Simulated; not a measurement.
**ZrB: the effect of functional**

Crystal: ZrB.

```
Zr B
1.0
     0.00000    2.27754    2.27754
     2.27754    0.00000    2.27754
     2.27754    2.27754    0.00000
Zr B
1 1
Direct
  0.00000 0.00000 0.00000
  0.50000 0.50000 0.50000
```

The cell isn't the ideal one: volume scaled by 0.94.

Alike in all runs:

```yaml
Program: an electronic-structure code
Task: single point
Potentials_or_basis: built-in PAW
k_mesh: 10 × 10 × 10
Occupations: fermi-dirac, width 0.05 eV
Spin: no spin polarisation
```

| functional | cutoff | pressure (GPa) |
| --- | --- | --- |
| LDA | 420 eV (not typed: the program's choice for these potentials) | 43.4 |
| r2SCAN | 500 eV (not typed: the program's choice for these potentials) | 56.3 |
| PBE | 420 eV (not typed: the program's choice for these potentials) | ? |

Problem. What does the run with functional PBE give?

Solution. Pressure 54.0 GPa.

Caveats: the PAW data sets come from PBE, with cores solved anew for the run's functional, which leaves a small shift of forces and pressure (some runs).

Cost: 3 timed runs behind this (inputs of 2 atoms) took 0.49 to 1.3 s of wall time each, on 2 threads of Arm Neoverse V1 or Intel Xeon Platinum 8488C (Sapphire Rapids). The hosts were shared, so the times are rough. The program was a development build.
